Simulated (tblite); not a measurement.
**Si2N2H6S (SMILES S[SiH]1N[SiH2]N1): IPEA1-xTB**

What is the vertical singlet–triplet gap of Si2N2H6S at IPEA1-xTB? 

The results are computed with tblite 0.8.0.

20 further runs of the same task are left out: 20 set aside as unsound or not needed.

## 1. The system as given

Si2N2H6S has 11 atoms, charge 0, and is taken as a singlet. As SMILES, `S[SiH]1N[SiH2]N1`. The coordinates come from a GFN2-xTB relaxation. This is one conformer, not always the lowest.

Bond lengths: S1–Si2 2.144 Å, Si2–N3 1.727 Å, N3–Si4 1.742 Å, Si2–N5 1.732 Å, Si4–N5 1.744 Å, S1–H6 1.324 Å, Si2–H7 1.455 Å, N3–H8 1.002 Å, Si4–H9 1.456 Å, Si4–H10 1.457 Å, N5–H11 1.002 Å. Some angles: S1–Si2–N3 113.2°, S1–Si2–N5 116.2°, N3–Si2–N5 83.9°, Si2–N3–Si4 96.6°, N3–Si4–N5 83.1°, Si2–N5–Si4 96.3°, S1–Si2–H7 109.1°, N3–Si2–H7 116.8°, N5–Si2–H7 115.9°, Si2–S1–H6 95.2°.

## 2. Energy and forces at IPEA1-xTB

The input, geom.xyz:

```xyz
11

S     -1.257890     0.892280     2.209940
Si     0.013860     0.846950     0.484920
N      1.103230    -0.493280     0.476400
Si     0.487220    -1.241960    -0.970890
N     -0.639800     0.088640    -0.929010
H     -2.058800     1.837340     1.742490
H      0.595640     2.165470     0.287140
H      1.818140    -0.768620     1.121760
H     -0.137910    -2.541230    -0.766950
H      1.426580    -1.162800    -2.082140
H     -1.350270     0.377200    -1.573670
```

The input, run.py:

```python
import json
import numpy as np
from ase.io import read
from tblite.ase import TBLite
from ase.units import Hartree
from ase.units import Debye

mol = read("geom.xyz")
start = mol.get_positions()

mol.calc = TBLite(
    method="IPEA1-xTB",
    charge=0,
    accuracy=0.1,
    spin_polarization=1.0,
    verbosity=0,
)
print(f"Energy: {mol.get_potential_energy() / Hartree:.6f} Eh")
print(f"Dipole: {np.linalg.norm(mol.get_dipole_moment()) / Debye:.4f} D")
print("Charges:", np.round(mol.get_charges(), 4))
print("Forces (eV/angstrom):")
for a, F in zip(mol, mol.get_forces()):
    print(f"{a.symbol:<2} {F[0]:11.6f} {F[1]:11.6f} {F[2]:11.6f}")
json.dump(dict(energy=mol.get_potential_energy(), forces=mol.get_forces().tolist(), dipole=mol.get_dipole_moment().tolist(), charges=mol.get_charges().tolist(),
               symbols=mol.get_chemical_symbols(), start=start.tolist(), final=mol.positions.tolist()), open("results.json", "w"))
```

Command:

```bash
$ python run.py
```

Output:

```text
Energy: -18.785833 Eh
Dipole: 1.6214 D
Charges: [-0.2211  0.2906 -0.3045  0.259  -0.3087  0.124  -0.0417  0.1641 -0.0596
 -0.0625  0.1604]
Forces (eV/angstrom):
S     0.493212    0.348611   -1.200994
Si   -0.631385    1.263172    1.339339
N     1.048360   -0.574208    0.999700
Si    0.167437   -0.649966   -0.607986
N    -0.945621    0.278327   -1.163545
H     0.274556   -0.317926    0.219667
H    -0.331377   -0.780997    0.077991
H     0.577508   -0.163109    0.359244
H     0.471792    0.705713   -0.235939
H    -0.578523   -0.247401    0.597369
H    -0.545958    0.137784   -0.384846
```

It took 1.9 s on 1 thread of Intel Xeon at 2.50GHz (Skylake/Cascade Lake), shared host; peak memory 0.09 GiB.

## 3. The triplet at the same level

The input, start.xyz:

```xyz
11

S     -1.257890     0.892280     2.209940
Si     0.013860     0.846950     0.484920
N      1.103230    -0.493280     0.476400
Si     0.487220    -1.241960    -0.970890
N     -0.639800     0.088640    -0.929010
H     -2.058800     1.837340     1.742490
H      0.595640     2.165470     0.287140
H      1.818140    -0.768620     1.121760
H     -0.137910    -2.541230    -0.766950
H      1.426580    -1.162800    -2.082140
H     -1.350270     0.377200    -1.573670
```

The input, xtb_job.py:

```python
import json
import numpy as np
from ase.io import read
from tblite.ase import TBLite
from ase.units import kJ, mol as mol_
from ase.units import Debye

system = read("start.xyz")
start = system.get_positions()

system.calc = TBLite(
    method="IPEA1-xTB",
    multiplicity=3,
    accuracy=0.1,
    spin_polarization=1.0,
    verbosity=0,
)
print(f"Energy: {system.get_potential_energy() / (kJ / mol_):.6f} kJ/mol")
print(f"Dipole: {np.linalg.norm(system.get_dipole_moment()) / Debye:.4f} D")
for a, q in zip(system, system.get_charges()):
    print(f"{a.symbol}{a.index + 1} {q:+.4f}")
print("Forces (eV/angstrom):")
for a, F in zip(system, system.get_forces()):
    print(f"{a.symbol:<2} {F[0]:11.6f} {F[1]:11.6f} {F[2]:11.6f}")
json.dump(dict(energy=system.get_potential_energy(), forces=system.get_forces().tolist(), dipole=system.get_dipole_moment().tolist(), charges=system.get_charges().tolist(),
               symbols=system.get_chemical_symbols(), start=start.tolist(), final=system.positions.tolist()), open("results.json", "w"))
```

Command:

```bash
$ python xtb_job.py
```

Output:

```text
Energy: -48766.705009 kJ/mol
Dipole: 1.9805 D
S1 -0.0814
Si2 +0.2233
N3 -0.2935
Si4 +0.1387
N5 -0.2577
H6 +0.0954
H7 -0.0435
H8 +0.1657
H9 -0.0409
H10 -0.0322
H11 +0.1261
Forces (eV/angstrom):
S     0.220819    0.170786   -0.884931
Si   -0.603433    2.822507    1.113735
N     1.253581   -0.309451    1.434086
Si    0.587852   -2.568572   -1.620559
N    -1.535950    0.727230   -1.230313
H     0.035695   -0.355408    0.418683
H     0.084582   -0.946871    0.271062
H     0.620712   -0.199740    0.374042
H     0.528208    0.708425   -0.171428
H    -0.550259   -0.183876    0.673368
H    -0.641807    0.134969   -0.377744
```

Wall time 2 s (1 thread of Intel Xeon at 2.50GHz (Skylake/Cascade Lake), shared host); peak memory 0.091 GiB.

## 4. Results

Level: IPEA1-xTB.

| quantity | value |
| --- | --- |
| singlet: total energy | -18.78583 Eh |
| singlet: dipole moment | 1.62 D |
| singlet: largest force on an atom | 1.946 eV/Å |
| triplet: total energy | -18.57426 Eh |
| triplet: dipole moment | 1.98 D |
| triplet: largest force on an atom | 3.094 eV/Å |
| vertical energy of the triplet above the singlet | 5.757 eV |

What this shows: At this shape the triplet lies 5.76 eV (555 kJ/mol) above the singlet. The largest force (singlet) is 1.95 eV/Å: the shape isn't a stationary point for this species at this level.
